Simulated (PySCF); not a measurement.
# C38H17F9O4: NMR shifts, electronic excitations

Wanted: NMR shifts, electronic excitations for C38H17F9O4 (`Fc1c(F)c(F)c(Oc2ccc3cc(Oc4c(F)c(F)c(Oc5ccc6cc(Oc7ccccc7)ccc6c5)c(F)c4F)ccc3c2)c(F)c1F`).

Computed with PySCF 2.14.0 and routines of our own; the level stands in each step. Atoms count from 0.

### 1 The system as given

68 atoms, charge 0, multiplicity 1; geometry from: GFN2-xTB.

### 2 NMR shifts: GIAO KT3/pcSseg-1

What the job is given:

```
{"job": {"kind": "nmr", "basis": "pcSseg-1", "pop": false, "xc": "KT3", "scf": {"guess": "atom"}}, "charge": 0, "multiplicity": 1}
F     13.131624     2.680770    -1.358305
C     11.964571     2.048389    -1.489619
C     10.901636     2.351924    -0.646055
F     11.040101     3.288962     0.292608
C      9.685372     1.692070    -0.783490
F      8.671812     2.046793     0.019707
C      9.502365     0.691272    -1.746480
O      8.360280     0.022798    -1.968334
C      7.487276    -0.272859    -0.930734
C      7.954397    -0.646838     0.342864
C      7.063590    -0.992041     1.317919
C      5.674900    -1.003613     1.066307
C      4.738439    -1.356074     2.055511
C      3.397282    -1.371385     1.765074
O      2.527200    -1.669215     2.795327
C      1.235202    -1.956574     2.476320
C      0.874919    -3.152388     1.848550
F      1.833198    -4.028706     1.527248
C     -0.445026    -3.425389     1.522210
F     -0.748851    -4.570386     0.902743
C     -1.469510    -2.514340     1.808278
O     -2.735079    -2.819204     1.461102
C     -3.527069    -1.802114     0.935832
C     -2.972275    -0.865899     0.042956
C     -3.761695     0.100285    -0.506932
C     -5.133963     0.178177    -0.190669
C     -5.957141     1.182268    -0.725748
C     -7.291113     1.248014    -0.398813
O     -7.994476     2.311058    -0.884332
C     -9.344130     2.239314    -1.115277
C     -9.986966     1.088662    -1.558388
C    -11.340493     1.130497    -1.843113
C    -12.054618     2.307725    -1.700471
C    -11.407663     3.456084    -1.273977
C    -10.059044     3.425608    -0.978087
C     -7.845640     0.298869     0.485449
C     -7.063967    -0.690883     1.008611
C     -5.692205    -0.784372     0.692427
C     -4.859470    -1.775276     1.248017
C     -1.109453    -1.338285     2.478865
F     -2.055887    -0.445755     2.805123
C      0.212428    -1.063213     2.797451
F      0.517339     0.085130     3.407986
C      2.940306    -1.039652     0.475605
C      3.833502    -0.691034    -0.496324
C      5.217137    -0.657931    -0.233275
C      6.149127    -0.286226    -1.219806
C     10.583095     0.419369    -2.599373
F     10.430361    -0.507398    -3.548728
C     11.794431     1.085705    -2.481714
F     12.798332     0.797079    -3.309665
H      9.017479    -0.664211     0.535126
H      7.418414    -1.271977     2.297953
H      5.068252    -1.609792     3.050398
H     -1.921838    -0.928501    -0.203199
H     -3.343358     0.819963    -1.194651
H     -5.539694     1.924779    -1.388029
H     -9.428390     0.173836    -1.694258
H    -11.837649     0.236219    -2.188231
H    -13.109932     2.332536    -1.926248
H    -11.955718     4.381032    -1.172222
H     -9.538366     4.309163    -0.642901
H     -8.887008     0.377314     0.760689
H     -7.491601    -1.408513     1.693526
H     -5.267394    -2.510321     1.923915
H      1.880463    -1.049637     0.262959
H      3.483151    -0.430873    -1.483703
H      5.809877    -0.016425    -2.207513
```

Level: GIAO KT3/pcSseg-1 NMR shielding, non-relativistic, gas phase.

Run with:

```bash
OMP_NUM_THREADS=4 python large_run.py task.json out
```

One launch serves the whole session: the jobs run in the order shown.

The log of the run:

```text
final grid: 594992 points
cycle   1  E = -2694.1627888581  dE =  1.565e+01  |g| = 2.718e+00  |ddm| = 1.066e+01
cycle   2  E = -2692.9974977260  dE =  1.165e+00  |g| = 3.352e+00  |ddm| = 7.829e+00
cycle   3  E = -2695.7064867180  dE = -2.709e+00  |g| = 1.042e+00  |ddm| = 6.064e+00
cycle   4  E = -2695.9658874142  dE = -2.594e-01  |g| = 3.885e-01  |ddm| = 1.643e+00
cycle   5  E = -2695.9988667310  dE = -3.298e-02  |g| = 1.661e-01  |ddm| = 6.372e-01
cycle   6  E = -2696.0044274386  dE = -5.561e-03  |g| = 8.413e-02  |ddm| = 2.672e-01
cycle   7  E = -2696.0061615805  dE = -1.734e-03  |g| = 2.363e-02  |ddm| = 1.156e-01
cycle   8  E = -2696.0062863038  dE = -1.247e-04  |g| = 1.171e-02  |ddm| = 3.991e-02
cycle   9  E = -2696.0063182162  dE = -3.191e-05  |g| = 3.032e-03  |ddm| = 1.629e-02
cycle  10  E = -2696.0063201961  dE = -1.980e-06  |g| = 1.402e-03  |ddm| = 4.741e-03
cycle  11  E = -2696.0063203247  dE = -1.287e-07  |g| = 5.789e-04  |ddm| = 2.223e-03
cycle  12  E = -2696.0063193138  dE =  1.011e-06  |g| = 1.935e-04  |ddm| = 8.931e-04
cycle  13  E = -2696.0063196623  dE = -3.485e-07  |g| = 1.204e-04  |ddm| = 3.709e-04
cycle  14  E = -2696.0063205385  dE = -8.762e-07  |g| = 6.773e-05  |ddm| = 2.324e-04
converged SCF energy = -2696.0063205385

GIAO shielding tensors (ppm)
atom      isotropic    diamagn.    paramagn.     s11        s22        s33       span
  0 F      335.664     461.266    -125.602    272.473    285.507    449.013    176.540
  1 C       46.577     285.347    -238.770     20.024     24.100     95.606     75.582
  2 C       45.480     254.869    -209.388     18.280     21.859     96.303     78.023
  3 F      334.350     471.408    -137.058    270.330    287.036    445.685    175.356
  4 C       44.428     225.951    -181.523     19.044     21.924     92.316     73.272
  5 F      311.340     483.043    -171.702    223.289    272.810    437.922    214.632
  6 C       56.750     238.505    -181.755     25.130     29.961    115.160     90.030
  7 O      176.840     424.890    -248.050    101.554    187.122    241.845    140.291
  8 C       36.057     284.544    -248.487    -35.518     42.800    100.889    136.408
  9 C       73.611     259.837    -186.226     -9.827     59.580    171.080    180.907
 10 C       62.825     242.715    -179.891    -25.318     57.885    155.907    181.225
 11 C       61.148     255.845    -194.697     -2.919      2.644    183.719    186.638
 12 C       76.804     253.047    -176.243      7.660     69.289    153.462    145.803
 13 C       32.052     258.329    -226.277    -36.606     31.343    101.419    138.025
 14 O      187.705     402.221    -214.516     98.550    182.148    282.418    183.867
 15 C       58.206     283.329    -225.122     24.267     37.734    112.617     88.350
 16 C       41.104     260.551    -219.447      7.909     21.679     93.724     85.815
 17 F      316.773     479.245    -162.472    252.658    262.690    434.971    182.314
 18 C       42.078     264.634    -222.556      9.439     21.786     95.008     85.568
 19 F      325.260     475.911    -150.651    264.714    272.346    438.720    174.006
 20 C       53.341     278.045    -224.704     21.576     25.362    113.087     91.511
 21 O      178.222     398.292    -220.070     98.807    183.611    252.249    153.442
 22 C       33.825     261.260    -227.435    -36.726     38.637     99.563    136.289
 23 C       73.999     264.069    -190.070     -9.085     62.027    169.056    178.141
 24 C       62.252     267.554    -205.301    -26.465     58.578    154.644    181.109
 25 C       60.474     263.478    -203.004     -5.160      2.527    184.054    189.214
 26 C       73.723     252.840    -179.117      1.520     69.142    150.507    148.987
 27 C       35.789     280.445    -244.656    -36.234     36.123    107.478    143.711
 28 O      145.090     415.031    -269.941     71.363    140.462    223.446    152.083
 29 C       33.466     224.542    -191.076    -43.195     35.399    108.194    151.389
 30 C       75.030     247.301    -172.271     -6.403     57.635    173.859    180.261
 31 C       62.426     241.341    -178.915    -36.137     52.940    170.474    206.611
 32 C       67.536     244.077    -176.541    -28.504     56.931    174.181    202.685
 33 C       60.792     243.681    -182.889    -38.763     50.983    170.156    208.919
 34 C       70.334     246.389    -176.055    -12.157     61.026    162.134    174.291
 35 C       73.554     262.204    -188.650     -8.477     54.554    174.585    183.062
 36 C       62.903     244.105    -181.202    -25.714     58.592    155.831    181.545
 37 C       62.211     256.122    -193.910     -1.089      4.129    183.595    184.684
 38 C       75.012     253.544    -178.532      4.381     67.369    153.286    148.906
 39 C       43.114     258.248    -215.134     15.562     21.759     92.021     76.458
 40 F      311.999     483.140    -171.140    231.259    267.729    437.009    205.750
 41 C       40.427     259.147    -218.721      2.039     23.826     95.415     93.376
 42 F      320.771     481.380    -160.608    260.760    267.527    434.027    173.267
 43 C       76.665     267.986    -191.321     -5.344     64.012    171.328    176.672
 44 C       62.055     267.553    -205.498    -27.623     58.797    154.990    182.612
 45 C       62.402     263.684    -201.282     -0.896      4.354    183.749    184.644
 46 C       74.945     255.507    -180.562      4.036     68.734    152.065    148.029
 47 C       43.180     238.166    -194.986     13.160     21.990     94.391     81.231
 48 F      325.667     475.392    -149.725    262.724    272.540    441.737    179.013
 49 C       45.137     280.101    -234.964     18.571     21.345     95.495     76.924
 50 F      333.778     462.193    -128.414    270.031    283.336    447.968    177.937
 51 H       24.636      29.737      -5.101     20.009     23.445     30.453     10.444
 52 H       24.044      31.440      -7.396     18.738     24.490     28.904     10.166
 53 H       24.124      36.278     -12.153     18.796     24.026     29.551     10.755
 54 H       24.715      45.928     -21.213     19.510     23.765     30.871     11.361
 55 H       24.063      45.262     -21.198     18.707     24.256     29.227     10.521
 56 H       24.245      41.219     -16.975     18.909     24.065     29.759     10.850
 57 H       24.505      35.295     -10.790     19.514     22.806     31.195     11.681
 58 H       24.450      22.259       2.190     20.896     24.706     27.747      6.851
 59 H       24.663      14.152      10.511     21.507     25.932     26.549      5.042
 60 H       24.277      18.723       5.554     20.979     25.012     26.839      5.861
 61 H       24.521      35.147     -10.626     20.659     24.148     28.756      8.098
 62 H       24.176      32.717      -8.541     18.452     23.109     30.968     12.516
 63 H       24.036      32.101      -8.065     18.824     24.462     28.822      9.998
 64 H       24.105      36.818     -12.713     18.937     24.003     29.375     10.438
 65 H       25.097      47.721     -22.624     18.911     23.728     32.652     13.741
 66 H       24.097      45.735     -21.638     18.384     24.194     29.714     11.330
 67 H       24.186      42.361     -18.175     18.649     24.014     29.894     11.244
```

Wall time 1.9 min (4 threads of Arm Neoverse N1, shared host); peak memory 2.1 GiB.

The references, computed at this level on geometries of the same kind, shield at (ppm): 1H TMS 31.76, 13C TMS 184.7, 19F CFCl3 142.4, 17O H2O 330.8. Their shielding less the atom's gives the shift. The references are single molecules in the gas phase, so shifts against H2O, NH3, PH3, H3PO4 or CFCl3 are not on the usual liquid scales and can be off by tens of ppm. Atoms listed in one row are averaged.

| atoms | environment | σ (ppm) | δ (ppm) |
| --- | --- | --- | --- |
| C13 | aromatic carbon bearing oxygen | 32.1 | 152.7 |
| C29 | aromatic carbon bearing oxygen | 33.5 | 151.3 |
| C22 | aromatic carbon bearing oxygen | 33.8 | 150.9 |
| C27 | aromatic carbon bearing oxygen | 35.8 | 148.9 |
| C8 | aromatic carbon bearing oxygen | 36.1 | 148.7 |
| C16, C41 | aromatic carbon bearing fluorine | 40.8 | 144.0 |
| C18, C39 | aromatic carbon bearing fluorine | 42.6 | 142.1 |
| C4, C47 | aromatic carbon bearing fluorine | 43.8 | 140.9 |
| C2, C49 | aromatic carbon bearing fluorine | 45.3 | 139.4 |
| C1 | aromatic carbon bearing fluorine | 46.6 | 138.1 |
| C20 | aromatic carbon bearing oxygen | 53.3 | 131.4 |
| C6 | aromatic carbon bearing oxygen | 56.8 | 128.0 |
| C15 | aromatic carbon bearing oxygen | 58.2 | 126.5 |
| C25 | ring-fusion aromatic carbon | 60.5 | 124.2 |
| C11 | ring-fusion aromatic carbon | 61.1 | 123.6 |
| C31, C33 | aromatic CH | 61.6 | 123.1 |
| C44 | aromatic CH | 62.1 | 122.7 |
| C37 | ring-fusion aromatic carbon | 62.2 | 122.5 |
| C24 | aromatic CH | 62.3 | 122.5 |
| C45 | ring-fusion aromatic carbon | 62.4 | 122.3 |
| C10 | aromatic CH | 62.8 | 121.9 |
| C36 | aromatic CH | 62.9 | 121.8 |
| C32 | aromatic CH | 67.5 | 117.2 |
| C30, C34 | aromatic CH | 72.7 | 112.0 |
| C35 | aromatic CH | 73.6 | 111.2 |
| C9 | aromatic CH | 73.6 | 111.1 |
| C26 | aromatic CH | 73.7 | 111.0 |
| C23 | aromatic CH | 74.0 | 110.7 |
| C46 | aromatic CH | 74.9 | 109.8 |
| C38 | aromatic CH | 75.0 | 109.7 |
| C43 | aromatic CH | 76.7 | 108.1 |
| C12 | aromatic CH | 76.8 | 107.9 |
| H63 | hydrogen on an aromatic CH | 24.04 | 7.72 |
| H52 | hydrogen on an aromatic CH | 24.04 | 7.72 |
| H55 | hydrogen on an aromatic CH | 24.06 | 7.70 |
| H66 | hydrogen on an aromatic CH | 24.10 | 7.66 |
| H64 | hydrogen on an aromatic CH | 24.11 | 7.65 |
| H53 | hydrogen on an aromatic CH | 24.12 | 7.64 |
| H62 | hydrogen on an aromatic CH | 24.18 | 7.58 |
| H67 | hydrogen on an aromatic CH | 24.19 | 7.57 |

Ring of atoms C1, C2, C4, C6, C47, C49: NICS(0) -16.0, NICS(1) -11.0, NICS(1)zz -21.3 ppm (means of both faces).

Ring of atoms C8, C9, C10, C11, C45, C46: NICS(0) -9.5, NICS(1) -10.7, NICS(1)zz -25.4 ppm (means of both faces).

Ring of atoms C11, C12, C13, C43, C44, C45: NICS(0) -9.8, NICS(1) -11.0, NICS(1)zz -25.9 ppm (means of both faces).

### 3 Electronic excitations: TDDFT X3LYP/6-31G*

The job, as its differences from that of step 2:

```diff
@@ -1,2 +1,2 @@
-{"job": {"kind": "nmr", "basis": "pcSseg-1", "pop": false, "xc": "KT3", "scf": {"guess": "atom"}}, "charge": 0, "multiplicity": 1}
+{"job": {"kind": "uv", "basis": "6-31G*", "grid": 1, "kgrid": 0, "vcut": null, "nstates": 5, "ntriplets": 0, "tda": false, "delta": [], "pop": false, "xc": "X3LYP", "scf": {"aux": "def2-universal-jkfit"}}, "charge": 0, "multiplicity": 1}
 F     13.131624     2.680770    -1.358305
```

Method: TDDFT X3LYP/6-31G*, vertical, gas phase, core orbitals frozen in the response.

The log of the run:

```text
final grid: 279606 points
cycle   1  E = -2655.9697528295  dE =  1.132e+01  |g| = 1.735e+00  |ddm| = 9.998e+00
cycle   2  E = -2655.0129681629  dE =  9.568e-01  |g| = 2.928e+00  |ddm| = 4.405e+00
cycle   3  E = -2656.5096268367  dE = -1.497e+00  |g| = 3.088e-01  |ddm| = 3.002e+00
cycle   4  E = -2656.5285718619  dE = -1.895e-02  |g| = 1.060e-01  |ddm| = 3.934e-01
cycle   5  E = -2656.5306919461  dE = -2.120e-03  |g| = 4.397e-02  |ddm| = 1.332e-01
cycle   6  E = -2656.5311143832  dE = -4.224e-04  |g| = 1.626e-02  |ddm| = 6.297e-02
cycle   7  E = -2656.5311844322  dE = -7.005e-05  |g| = 4.007e-03  |ddm| = 2.187e-02
cycle   8  E = -2656.5311878305  dE = -3.398e-06  |g| = 1.279e-03  |ddm| = 5.838e-03
cycle   9  E = -2656.5311855177  dE =  2.313e-06  |g| = 3.887e-04  |ddm| = 1.660e-03
cycle  10  E = -2656.5311861872  dE = -6.695e-07  |g| = 1.688e-04  |ddm| = 5.870e-04
cycle  11  E = -2656.5311856910  dE =  4.962e-07  |g| = 6.438e-05  |ddm| = 2.506e-04
converged SCF energy = -2656.5311856910

Static polarisability (au): isotropic 460.183, principal 268.063 342.295 770.189

Singlet excitations
state   eV       nm        f      main configurations
  1   3.9407    314.6   0.19067   H->L+1 0.74, H->L 0.13
  2   4.0435    306.6   0.09086   H-1->L 0.66, H->L 0.14
  3   4.1410    299.4   0.00593   H->L 0.71, H-1->L 0.17, H->L+1 0.08
  4   4.3287    286.4   0.35249   H->L+2 0.61, H-1->L+1 0.11
  5   4.3649    284.0   0.01080   H-1->L+1 0.69, H->L+2 0.11
```

Run time: 20 min. Hardware: 4 threads of Arm Neoverse N1, shared host; peak memory 3.8 GiB.

The orbitals next to the gap, with their largest atomic shares:

| orbital | eV | atoms |
| --- | --- | --- |
| HOMO−4 | -6.70 | C9 9 %, O7 6 %, C43 6 % |
| HOMO−3 | -6.65 | C43 10 %, C9 10 %, C15 6 % |
| HOMO−2 | -6.43 | C35 13 %, C32 12 %, C38 10 % |
| HOMO−1 | -5.88 | C12 14 %, C46 13 %, C13 11 % |
| HOMO | -5.69 | C26 14 %, O28 12 %, C27 10 % |
| LUMO | -1.27 | C44 16 %, C10 14 %, C46 14 % |
| LUMO+1 | -1.17 | C24 15 %, C36 14 %, C38 14 % |
| LUMO+2 | -0.73 | C20 18 %, C15 17 %, C16 10 % |
| LUMO+3 | -0.58 | C6 18 %, C1 17 %, C4 9 % |

With each of the 5 states as a Gaussian band of 0.4 eV half-width at 1/e, the curve within the window shown has maxima at 296 nm (ε 22,000) L/(mol cm). Beyond the last state computed it falls off for lack of states. The curve at chosen wavelengths:

```tsv
nm	ε (L/mol/cm)
266	7955
270	10595
274	13318
279	16502
283	18633
287	20245
291	21267
295	21690
300	21440
304	20705
308	19590
312	18187
316	16585
321	14430
325	12673
329	10956
333	9326
337	7822
342	6153
346	5001
350	4011
354	3178
358	2488
363	1804
367	1379
371	1044
```

Further results of this job:

| property | computed |
| --- | --- |
| dipole moment (D) | 3.27 |
| polarisability (Å³) | 68.19 |
| HOMO–LUMO gap (eV) | 4.42 |
| −ε(HOMO) (eV) | 5.69 |

(Part 1 of 2 ends here.)
